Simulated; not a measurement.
This script drives the DFT code, driven from Python.

Script `run_ip.py`:
```python
"""Vertical ionisation energy and electron affinity of CH5MoNOS."""

from dataclasses import dataclass

import dft
from ase import Atoms


@dataclass(frozen=True)
class RunConfig:
    basis_set: str = "def2-SVPD"
    xc: str = "hf"


settings = RunConfig()


def energy_of(molecule, charge=0, unpaired=0):
    calc = molecule.calculation().basis(gaussian=settings.basis_set).functional(settings.xc)
    if charge:
        calc = calc.charge(charge)
    if unpaired:
        calc = calc.spin("collinear", total=unpaired)
    return calc.run(threads=1).report["free_energy_ev"]


def main() -> None:
    atoms = Atoms(["C", "Mo", "N", "O", "S", "H", "H", "H", "H", "H"], positions=[
        (-1.33451, -0.67293, -0.15128),
        (0.42075, 0.48223, -0.59147),
        (1.54798, 0.21566, 0.90143),
        (0.86979, -0.15994, -2.03501),
        (-0.39141, 2.46432, -0.61643),
        (-1.80633, -0.36369, 0.79318),
        (-1.11435, -1.74673, -0.0761),
        (-2.09467, -0.56476, -0.93607),
        (1.61991, 0.83694, 1.71226),
        (2.28284, -0.49111, 0.99948),
    ])
    system = dft.Crystal.molecule_from_ase(atoms)

    # total-energy differences at one geometry
    parent = energy_of(system, 0, 0)
    cation = energy_of(system, 1, 1)
    print(f"E(N)   = {parent:.5f} eV")
    print(f"E(N-1) = {cation:.5f} eV  (1 unpaired)")
    print(f"vertical ionisation energy {cation - parent:.3f} eV")
    anion = energy_of(system, -1, 1)
    print(f"E(N+1) = {anion:.5f} eV  (1 unpaired)")
    print(f"vertical electron affinity {parent - anion:.3f} eV" + ("" if anion < parent else " (unbound in this basis)"))
    print(f"fundamental gap IP - EA = {cation + anion - 2 * parent:.3f} eV")


if __name__ == "__main__":
    main()
```

It is started by `python run_ip.py`. How long does it take on 1 thread of Arm Neoverse V1, on a shared host, and how much memory does it need?

It took about 120 s, with a peak of 0.83 GiB, for 3 runs of the engine.

Running `python run_ip.py` prints:
```text
E(N)   = -17276.92043 eV
E(N-1) = -17268.61853 eV  (1 unpaired)
vertical ionisation energy 8.302 eV
E(N+1) = -17278.42374 eV  (1 unpaired)
vertical electron affinity 1.503 eV
fundamental gap IP - EA = 6.799 eV
```

At this unrelaxed geometry removing an electron costs 8.30 eV and adding one releases 1.50 eV.

Reading the output:
- Total energies depend on the basis set; only differences at equal settings carry meaning.
- The geometry is a force-field or estimated start, not a minimum of this method, and the basis set is short of its limit. All parts are taken at fixed geometry, without zero-point energy. At an unrelaxed start these energies can be a whole eV from those at the minimum, and a small affinity can change sign.
- def2 sets replace the cores of elements past krypton by effective core potentials.
- The expectation value of S² is noticeably off S(S+1) in at least one run, so that state is spin-contaminated.
- Hartree-Fock leaves correlation out, so bond, atomisation and ionisation energies come out well too low.

(Lines on the test bed's own set-up are left out of the output.)
